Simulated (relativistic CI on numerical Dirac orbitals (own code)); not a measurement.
# Rg XXXV (Rg³⁴⁺): levels and lines

What are the lowest levels and the strongest lines of Rg³⁴⁺? One CI run answers it; further runs change one setting each.

The numbers are computed with relativistic CI on numerical Dirac orbitals (own code) version 4 (Dirac-Coulomb-Breit CI, KLI orbitals optimised for each configuration, model QED (radiative potential, 1s self-energy scaled to tabulated hydrogen-like ionisation energies)), except any that are marked as measured or tabulated.

## 1. Starting point

| Property | Result |
| --- | --- |
| ion | Rg³⁴⁺ (Rg XXXV) |
| nuclear charge | 111 |
| electrons | 77 |
| isotope | A = 282 |
| first configuration typed | [Xe] 4f14 5d9 |

The outer shells:

first configuration typed
```
[Xe] core
4f [↑↓][↑↓][↑↓][↑↓][↑↓][↑↓][↑↓]
5d [↑↓][↑↓][↑↓][↑↓][↑ ]
```

## 2. CI with the chosen configurations

Settings of the run:

```ini
atom Rg  Z=111  charge=34  electrons=77
nucleus A=282  rms_radius_fm=6.0522
hamiltonian dirac-coulomb  breit=on  qed=on  c_scale=1
orbitals kli  potential=per-configuration
slater_scale 1
correlation none
mixing on
configurations
  [Xe] 4f14 5d9
  [Xe] 4f14 5d8 5f
  [Kr] 4d10 4f14 5s2 5p5 5d10
  [Xe] 4f14 5d8 6s
  [Xe] 4f14 5d8 5g
  [Kr] 4d10 4f14 5s2 5p5 5d9 5f
  [Kr] 4d10 4f14 5s 5p6 5d10
  [Xe] 4f14 5d7 5f 6s
  [Xe] 4f14 5d8 6p
  [Kr] 4d10 4f14 5s2 5p5 5d9 5g
  [Kr] 4d10 4f14 5s 5p6 5d9 5f
  [Xe] 4f14 5d7 6s 6p
  [Xe] 4f14 5d8 6d
  [Xe] 4f14 5d7 5f 5g
  [Kr] 4d10 4f14 5s2 5p5 5d9 6s
  [Kr] 4d10 4f14 5s 5p6 5d9 5g
  [Xe] 4f14 5d8 6f
  [Xe] 4f14 5d8 7s
  [Kr] 4d10 4f14 5s2 5p5 5d9 6p
  [Xe] 4f14 5d8 7p
  [Xe] 4f13 5d10
  [Kr] 4d10 4f14 5p6 5d10 5f
  [Kr] 4d10 4f14 5p6 5d10 6p
  [Xe] 4f14 5d7 6s2
  [Xe] 4f14 5d6 5f 6s2
  [Xe] 4f14 5d6 5g 6s2
  [Kr] 4d10 4f14 5s2 5p5 5d7 5f 6s2
  [Kr] 4d10 4f14 5p6 5d10 6s
  [Kr] 4d10 4f14 5p5 5d10 5f 6s
  [Kr] 4d10 4f14 5p6 5d10 5g
  [Kr] 4d10 4f14 5p5 5d10 5f 5g
  [Kr] 4d10 4f14 5p6 5d9 6s2
  [Kr] 4d10 4f14 5p6 5d8 5f 6s2
  [Kr] 4d10 4f14 5p5 5d10 6s2
  [Kr] 4d10 4f14 5p6 5d8 5g 6s2
  [Kr] 4d10 4f14 5p5 5d9 5f 6s2
end
```

Run with:

```bash
$ python run_levels.py task.json out
```

task.json lists these runs, among others, and the program works through them in turn.

Main fields of the result record, rounded:

```text
{
  "status": "converged",
  "levels [i, E_cm, J2, conf, term, w_term, jj, w_jj, g, tau_s]": [
    [0, 0, 5, "4f14 5s2 5p6 5d9", "2D", 0.9964, "5d5/2^5", 0.9964, 1.197, "-"],
    [1, 285525.79, 3, "4f14 5s2 5p6 5d9", "2D", 0.9973, "5d3/2^3 5d5/2^6", 0.9973, 0.7951, 2.669e-06],
    [2, 1559267.4, 3, "4f14 5s2 5p6 5d8 5f", "4P*", 0.2845, "5d5/2^4 5f5/2", 0.787, 1.465, 4.594e-10],
    [3, 1560359.4, 5, "4f14 5s2 5p6 5d8 5f", "4D*", 0.2727, "5d5/2^4 5f5/2", 0.9912, 1.15, 1.032e-09],
    [4, 1572556, 7, "4f14 5s2 5p6 5d8 5f", "4F*", 0.4253, "5d5/2^4 5f5/2", 0.9223, 1.171, 9.395e-09],
    [5, 1589899, 13, "4f14 5s2 5p6 5d8 5f", "2I*", 0.4309, "5d5/2^4 5f5/2", 0.9919, 1.071, "-"],
    [6, 1593345.7, 9, "4f14 5s2 5p6 5d8 5f", "4G*", 0.3494, "5d5/2^4 5f5/2", 0.9486, 1.122, 0.000268],
    [7, 1594076.8, 5, "4f14 5s2 5p6 5d8 5f", "2F*", 0.3803, "5d5/2^4 5f5/2", 0.92, 1.104, 9.879e-10],
    [8, 1602379.7, 11, "4f14 5s2 5p6 5d8 5f", "4H*", 0.3832, "5d5/2^4 5f5/2", 0.9564, 1.105, 0.00708],
    [9, 1606636.6, 3, "4f14 5s2 5p5 5d10", "2P*", 0.483, "5p3/2^3", 0.483, 1.27, 5.395e-11],
    [10, 1614929.4, 7, "4f14 5s2 5p6 5d8 5f", "2G*", 0.3293, "5d5/2^4 5f5/2", 0.9311, 1.084, 2.519e-09],
    [11, 1617094.5, 3, "4f14 5s2 5p6 5d8 5f", "2D*", 0.5114, "5d5/2^4 5f5/2", 0.9176, 0.9008, 4.701e-09],
    [12, 1630106, 9, "4f14 5s2 5p6 5d8 5f", "2H*", 0.3719, "5d5/2^4 5f5/2", 0.9649, 1.03, 0.0008173],
    [13, 1633643.5, 1, "4f14 5s2 5p6 5d8 5f", "2P*", 0.4727, "5d5/2^4 5f5/2", 0.973, 0.4249, 3.135e-09],
    [14, 1645659.4, 15, "4f14 5s2 5p6 5d8 5f", "4I*", 0.8322, "5d5/2^4 5f7/2", 0.9947, 1.175, 0.0004548],
    [15, 1647917.8, 1, "4f14 5s2 5p6 5d8 5f", "2P*", 0.4814, "5d5/2^4 5f7/2", 0.9728, 1.284, 8.013e-10],
    [16, 1651137.6, 9, "4f14 5s2 5p6 5d8 5f", "2G*", 0.5332, "5d5/2^4 5f7/2", 0.9406, 1.149, 8.941e-06],
    [17, 1658387.2, 13, "4f14 5s2 5p6 5d8 5f", "4H*", 0.682, "5d5/2^4 5f7/2", 0.9888, 1.176, 0.0003754],
    [18, 1670892.7, 7, "4f14 5s2 5p6 5d8 5f", "2F*", 0.4785, "5d5/2^4 5f7/2", 0.9355, 1.131, 3.955e-09],
    [19, 1674485.9, 5, "4f14 5s2 5p6 5d8 5f", "2F*", 0.474, "5d5/2^4 5f5/2", 0.8276, 0.9433, 1.782e-08],
    [20, 1675718.7, 11, "4f14 5s2 5p6 5d8 5f", "2H*", 0.469, "5d5/2^4 5f7/2", 0.959, 1.155, 0.0001581],
    [21, 1698101.6, 9, "4f14 5s2 5p6 5d8 5f", "2G*", 0.4513, "5d5/2^4 5f7/2", 0.9697, 1.153, 0.0001065],
    [22, 1711808.6, 11, "4f14 5s2 5p6 5d8 5f", "4G*", 0.4967, "5d5/2^4 5f7/2", 0.9855, 1.163, 0.0001143],
    [23, 1715209.8, 5, "4f14 5s2 5p6 5d8 5f", "2D*", 0.4302, "5d5/2^4 5f7/2", 0.8182, 1.074, 2.896e-09],
    [24, 1723186.1, 3, "4f14 5s2 5p6 5d8 5f", "2P*", 0.3975, "5d5/2^4 5f7/2", 0.9218, 1.168, 5.062e-10],
    [25, 1737800.3, 3, "4f14 5s2 5p6 5d8 5f", "2D*", 0.2556, "5d5/2^4 5f7/2", 0.5388, 1.34, 2.701e-12],
    [26, 1755660.9, 7, "4f14 5s2 5p6 5d8 5f", "2F*", 0.3204, "5d5/2^4 5f7/2", 0.7473, 1.103, 3.611e-12],
    [27, 1756991.9, 7, "4f14 5s2 5p6 5d8 5f", "2F*", 0.3171, "5d5/2^4 5f7/2", 0.8317, 1.128, 5.218e-12],
    [28, 1757211.1, 5, "4f14 5s2 5p6 5d8 5f", "2F*", 0.2508, "5d5/2^4 5f7/2", 0.6474, 1.125, 1.972e-12],
    [29, 1832133.6, 3, "4f14 5s2 5p6 5d8 5f", "4F*", 0.765, "5d3/2^3 5d5/2^5 5f5/2", 0.9684, 0.5379, 1.462e-08],
    [30, 1849034.9, 1, "4f14 5s2 5p6 5d8 5f", "4D*", 0.4485, "5d3/2^3 5d5/2^5 5f5/2", 0.9587, 1.198, 1.718e-09],
    [31, 1853168.3, 5, "4f14 5s2 5p6 5d8 5f", "4F*", 0.3683, "5d3/2^3 5d5/2^5 5f5/2", 0.9309, 0.8784, 1.798e-10],
    [32, 1864906.7, 3, "4f14 5s2 5p6 5d8 5f", "4D*", 0.3518, "5d3/2^3 5d5/2^5 5f5/2", 0.9448, 1.059, 3.03e-10],
    [33, 1865383.6, 11, "4f14 5s2 5p6 5d8 5f", "4I*", 0.6173, "5d3/2^3 5d5/2^5 5f5/2", 0.9848, 0.9706, 2.166e-06],
    [34, 1867849.4, 9, "4f14 5s2 5p6 5d8 5f", "4H*", 0.4649, "5d3/2^3 5d5/2^5 5f5/2", 0.9706, 1.009, 2.154e-06],
    [35, 1871187.1, 7, "4f14 5s2 5p6 5d8 5f", "4H*", 0.3449, "5d3/2^3 5d5/2^5 5f5/2", 0.9671, 0.9143, 1.517e-10],
    [36, 1882754.7, 13, "4f14 5s2 5p6 5d8 5f", "2K*", 0.7763, "5d3/2^3 5d5/2^5 5f5/2", 0.9822, 0.9643, 8.028e-06],
    [37, 1889324.8, 9, "4f14 5s2 5p6 5d8 5f", "2G*", 0.3234, "5d3/2^3 5d5/2^5 5f5/2", 0.9628, 0.995, 3.925e-06],
    [38, 1890119.3, 9, "4f14 5s2 5p6 5d8 6s", "4F", 0.8541, "5d5/2^4 6s", 0.9935, 1.298, 1.135e-07],
    [39, 1891798.7, 5, "4f14 5s2 5p6 5d8 5f", "2D*", 0.3758, "5d3/2^3 5d5/2^5 5f5/2", 0.9477, 1.056, 3.632e-09],
    [40, 1897295, 1, "4f14 5s2 5p6 5d8 5f", "4D*", 0.5881, "5d3/2^3 5d5/2^5 5f5/2", 0.8558, 0.7688, 3.5e-10],
    [41, 1902859.8, 7, "4f14 5s2 5p6 5d8 5f", "2F*", 0.4668, "5d3/2^3 5d5/2^5 5f5/2", 0.9118, 1.077, 1.295e-10],
    [42, 1908688.4, 7, "4f14 5s2 5p6 5d8 6s", "2F", 0.5897, "5d5/2^4 6s", 0.9936, 1.121, 9.251e-09],
    [43, 1917438.5, 5, "4f14 5s2 5p6 5d8 6s", "2D", 0.47, "5d5/2^4 6s", 0.9981, 1.357, 2.594e-08],
    [44, 1918846.8, 3, "4f14 5s2 5p6 5d8 5f", "4D*", 0.5281, "5d3/2^3 5d5/2^5 5f5/2", 0.8876, 1.03, 1.637e-10],
    "... 355 more rows left out ..."
  ],
  "lines, the strongest and those to the lowest levels [upper, lower, type, S_au, A_per_s, branching]": [
    [1, 0, "M1", 2.377, 3.731e+05, 0.9957],
    [6, 0, "M2", 3.124e-05, 3593, 0.963],
    [16, 0, "M2", 0.0007858, 1.08e+05, 0.9656],
    [21, 0, "M2", 1.351e-05, 2136, 0.2273],
    [37, 0, "M2", 1.895e-05, 5108, 0.02005],
    [38, 0, "E2", 0.02877, 7.773e+06, 0.882],
    [42, 0, "E2", 0.2994, 1.062e+08, 0.9821],
    [43, 0, "E2", 0.07032, 3.402e+07, 0.8826],
    [45, 0, "M2", 8.36e-05, 2.438e+04, 0.07782],
    [47, 0, "E2", 0.1179, 8.763e+07, 0.9736],
    [74, 0, "E1", 2.778, 9.369e+12, 0.9999],
    [77, 0, "E1", 3.939, 1.017e+13, 1],
    [79, 0, "E1", 1.974, 1.026e+13, 0.9997],
    [100, 1, "E1", 1.757, 8.491e+12, 0.9999],
    [101, 1, "E1", 3.124, 1.069e+13, 0.9996],
    [170, 14, "E1", 2.088, 1.183e+12, 1],
    [239, 1, "E1", 0.3707, 1.278e+13, 0.9995],
    [310, 57, "E1", 2.099, 1.18e+12, 0.9999]
  ],
  "n_levels_all": 6698,
  "total_energy [Ha]": -45533.107169,
  "configurations [conf, odd, states, E_av_cm, breit_Ha, qed_Ha, corr_Ha]": [
    ["4f14 5s2 5p6 5d9", 0, 10, 127541, 76.67, 55.05, "-"],
    ["4f14 5s2 5p6 5d8 5f", 1, 630, 1.90772e+06, 76.64, 55.05, "-"],
    ["4f14 5s2 5p5 5d10", 1, 6, 2.31692e+06, 76.61, 55.04, "-"],
    ["4f14 5s2 5p6 5d8 6s", 0, 90, 2.14542e+06, 76.67, 55.09, "-"],
    ["4f14 5s2 5p6 5d8 5g", 0, 810, 3.62297e+06, 76.63, 55.05, "-"],
    ["4f14 5s2 5p5 5d9 5f", 0, 840, 4.08244e+06, 76.58, 55.04, "-"],
    ["4f14 5s 5p6 5d10", 0, 2, 4.43534e+06, 76.61, 54.98, "-"],
    ["4f14 5s2 5p6 5d7 5f 6s", 1, 3360, 3.9365e+06, 76.64, 55.08, "-"],
    ["4f14 5s2 5p6 5d8 6p", 1, 270, 3.04903e+06, 76.67, 55.06, "-"],
    ["4f14 5s2 5p5 5d9 5g", 1, 1080, 5.80042e+06, 76.57, 55.04, "-"],
    ["4f14 5s 5p6 5d9 5f", 1, 280, 6.2058e+06, 76.58, 54.98, "-"],
    ["4f14 5s2 5p6 5d7 6s 6p", 1, 1440, 5.08073e+06, 76.68, 55.09, "-"],
    ["4f14 5s2 5p6 5d8 6d", 0, 450, 3.99367e+06, 76.65, 55.06, "-"],
    ["4f14 5s2 5p6 5d7 5f 5g", 1, 30240, 5.40696e+06, 76.6, 55.05, "-"],
    "... 22 more rows left out ..."
  ],
  "radial 4f14 5s2 5p6 5d9 [Ha, bohr]": {"<r^-3>(5d)": 249.71, "<r^1>(5d)": 0.54577, "<r^2>(5d)": 0.33524, "<r^4>(5d)": 0.15622, "zeta(5d)": 0.51502},
  "radial 4f14 5s2 5p6 5d8 5f [Ha, bohr]": {"<r^-3>(5d)": 250.01, "<r^1>(5d)": 0.54556, "<r^2>(5d)": 0.335, "<r^4>(5d)": 0.15602, "F2(5d,5d)": 0.86511, "F4(5d,5d)": 0.59917, "zeta(5d)": 0.51609, "<r^-3>(5f)": 48.577, "<r^1>(5f)": 0.57877, "<r^2>(5f)": 0.3799, "<r^4>(5f)": 0.20723, "<r^6>(5f)": 0.14718, "F2(5d,5f)": 0.82644, "F4(5d,5f)": 0.56636, "G1(5d,5f)": 1.0188, "G3(5d,5f)": 0.65811, "G5(5d,5f)": 0.48284, "zeta(5f)": 0.092944},
  "ionisation_energy [eV]": 1178.88
}
```

It took 11 s on 1 thread of Arm Neoverse V2, shared host.

The same levels in spectroscopic notation (° marks odd parity):

```
                             level  energy (eV)  LS purity (%)  jj purity (%)  radiative lifetime (s)
                         5d9 2D5/2         0.00            100            100                       -
                         5d9 2D3/2        35.40            100            100                 2.7e-06
     5d8 5f [5d5/2^4 5f5/2] J=3/2°       193.32             28             79                 4.6e-10
     5d8 5f [5d5/2^4 5f5/2] J=5/2°       193.46             27             99                   1e-09
     5d8 5f [5d5/2^4 5f5/2] J=7/2°       194.97             43             92                 9.4e-09
    5d8 5f [5d5/2^4 5f5/2] J=13/2°       197.12             43             99                       -
     5d8 5f [5d5/2^4 5f5/2] J=9/2°       197.55             35             95                 0.00027
5d8 5f [5d5/2^4 5f5/2] J=5/2° (ii)       197.64             38             92                 9.9e-10
    5d8 5f [5d5/2^4 5f5/2] J=11/2°       198.67             38             96                  0.0071
      5p5 5d10 2P°3/2 + 5d8 5f 2P°       199.20             48             48                 5.4e-11
5d8 5f [5d5/2^4 5f5/2] J=7/2° (ii)       200.23             33             93                 2.5e-09
5d8 5f [5d5/2^4 5f5/2] J=3/2° (ii)       200.49             51             92                 4.7e-09
5d8 5f [5d5/2^4 5f5/2] J=9/2° (ii)       202.11             37             96                 0.00082
     5d8 5f [5d5/2^4 5f5/2] J=1/2°       202.55             47             97                 3.1e-09
```

Where the configurations lie:

```
configuration  levels among the lowest 60  parity  lowest (eV)  highest (eV)
          5d9                           2    even         0.00         35.40
       5d8 5f                          53     odd       193.32        243.15
     5p5 5d10                           1     odd       199.20        199.20
       5d8 6s                           4    even       234.34        238.87
```

The strongest allowed lines among the lowest 400 of 6698 levels, ranked by gA:

```
                                     upper                           lower  wavelength (nm)   A (1/s)
                         5d8 5f 2F°7/2 (v)                       5d9 2D5/2            4.611  1.02e+13
                        5d8 5f 2F°5/2 (vi)                       5d9 2D3/2            4.621  1.07e+13
                        5d8 5f 2D°5/2 (iv)                       5d9 2D5/2            4.644  9.37e+12
                        5d8 5f 2P°3/2 (ii)                       5d9 2D5/2            4.602  1.03e+13
                        5d8 5f 2D°3/2 (vi)                       5d9 2D3/2            4.715  8.49e+12
                           5p5 5d10 2P°1/2                       5d9 2D3/2            3.086  1.28e+13
                             5d8 5g 4K17/2                  5d8 5f 4I°15/2            5.835  1.18e+12
                             5d8 5g 2L17/2                  5d8 5f 2K°15/2            5.850  1.18e+12
5d8 6p [5d3/2^3 5d5/2^5 6p1/2] J=7/2° (ii)                       5d9 2D5/2            3.790   2.6e+12
             5d8 5g [5d5/2^4 5g7/2] J=15/2  5d8 5f [5d5/2^4 5f5/2] J=13/2°            5.643  1.19e+12
```

## 3. Correlation estimate p86

Changes to the settings of step 2:

```diff
@@ -5,3 +5,3 @@
 slater_scale 1
-correlation none
+correlation p86
 mixing on
```

From the record:

```text
{
  "status": "converged",
  "levels [i, E_cm, J2, conf, term, w_term, w_jj]": [
    [0, 0, 5, "4f14 5s2 5p6 5d9", "2D", 0.9964, 0.9964],
    [1, 285523.37, 3, "4f14 5s2 5p6 5d9", "2D", 0.9973, 0.9973],
    [2, 1560620.6, 3, "4f14 5s2 5p6 5d8 5f", "4P*", 0.2832, 0.7832],
    [3, 1561860.7, 5, "4f14 5s2 5p6 5d8 5f", "4D*", 0.2727, 0.9912],
    [4, 1574058.2, 7, "4f14 5s2 5p6 5d8 5f", "4F*", 0.4253, 0.9223],
    [5, 1591400.2, 13, "4f14 5s2 5p6 5d8 5f", "2I*", 0.4309, 0.9919],
    [6, 1594849.2, 9, "4f14 5s2 5p6 5d8 5f", "4G*", 0.3494, 0.9486],
    [7, 1595579.1, 5, "4f14 5s2 5p6 5d8 5f", "2F*", 0.3803, 0.92],
    [8, 1603881.9, 11, "4f14 5s2 5p6 5d8 5f", "4H*", 0.3832, 0.9564],
    [9, 1607771.2, 3, "4f14 5s2 5p5 5d10", "2P*", 0.4812, 0.4812],
    [10, 1616432.4, 7, "4f14 5s2 5p6 5d8 5f", "2G*", 0.3293, 0.9311],
    [11, 1618597.2, 3, "4f14 5s2 5p6 5d8 5f", "2D*", 0.5109, 0.9188],
    [12, 1631610.3, 9, "4f14 5s2 5p6 5d8 5f", "2H*", 0.3719, 0.9649],
    [13, 1635151.8, 1, "4f14 5s2 5p6 5d8 5f", "2P*", 0.4727, 0.973],
    [14, 1647160.1, 15, "4f14 5s2 5p6 5d8 5f", "4I*", 0.8322, 0.9947],
    [15, 1649419.4, 1, "4f14 5s2 5p6 5d8 5f", "2P*", 0.4814, 0.9728],
    "... 384 more rows left out ..."
  ],
  "n_levels_all": 6698,
  "total_energy [Ha]": -45539.379014,
  "configurations [conf, odd, states, E_av_cm, breit_Ha, qed_Ha, corr_Ha]": [
    ["4f14 5s2 5p6 5d9", 0, 10, 127529, 76.67, 55.05, -6.272],
    ["4f14 5s2 5p6 5d8 5f", 1, 630, 1.90921e+06, 76.64, 55.05, -6.265],
    ["4f14 5s2 5p5 5d10", 1, 6, 2.31766e+06, 76.61, 55.04, -6.268],
    ["4f14 5s2 5p6 5d8 6s", 0, 90, 2.15495e+06, 76.67, 55.09, -6.228],
    ["4f14 5s2 5p6 5d8 5g", 0, 810, 3.62569e+06, 76.63, 55.05, -6.259],
    ["4f14 5s2 5p5 5d9 5f", 0, 840, 4.08463e+06, 76.58, 55.04, -6.262],
    ["4f14 5s 5p6 5d10", 0, 2, 4.43547e+06, 76.61, 54.98, -6.271],
    ["4f14 5s2 5p6 5d7 5f 6s", 1, 3360, 3.94724e+06, 76.64, 55.08, -6.223],
    ["4f14 5s2 5p6 5d8 6p", 1, 270, 3.06159e+06, 76.67, 55.06, -6.215],
    ["4f14 5s2 5p5 5d9 5g", 1, 1080, 5.80383e+06, 76.57, 55.04, -6.256],
    ["4f14 5s 5p6 5d9 5f", 1, 280, 6.20736e+06, 76.58, 54.98, -6.265],
    ["4f14 5s2 5p6 5d7 6s 6p", 1, 1440, 5.10023e+06, 76.68, 55.09, -6.183],
    ["4f14 5s2 5p6 5d8 6d", 0, 450, 4.00849e+06, 76.65, 55.06, -6.204],
    ["4f14 5s2 5p6 5d7 5f 5g", 1, 30240, 5.41111e+06, 76.6, 55.05, -6.253],
    "... 22 more rows left out ..."
  ],
  "ionisation_energy [eV]": 1181.04
}
```

Run time: 11 s. Hardware: 1 thread of Arm Neoverse V2, shared host.

How the levels moved (eV, from the main run's lowest level):

```
                             level  main run  shift
                         5d9 2D3/2     35.40  -0.00
     5d8 5f [5d5/2^4 5f5/2] J=3/2°    193.32  +0.17
     5d8 5f [5d5/2^4 5f5/2] J=5/2°    193.46  +0.19
     5d8 5f [5d5/2^4 5f5/2] J=7/2°    194.97  +0.19
    5d8 5f [5d5/2^4 5f5/2] J=13/2°    197.12  +0.19
     5d8 5f [5d5/2^4 5f5/2] J=9/2°    197.55  +0.19
5d8 5f [5d5/2^4 5f5/2] J=5/2° (ii)    197.64  +0.19
    5d8 5f [5d5/2^4 5f5/2] J=11/2°    198.67  +0.19
      5p5 5d10 2P°3/2 + 5d8 5f 2P°    199.20  +0.14
5d8 5f [5d5/2^4 5f5/2] J=7/2° (ii)    200.23  +0.19
5d8 5f [5d5/2^4 5f5/2] J=3/2° (ii)    200.49  +0.19
5d8 5f [5d5/2^4 5f5/2] J=9/2° (ii)    202.11  +0.19
```

[end of part 1 of 2]
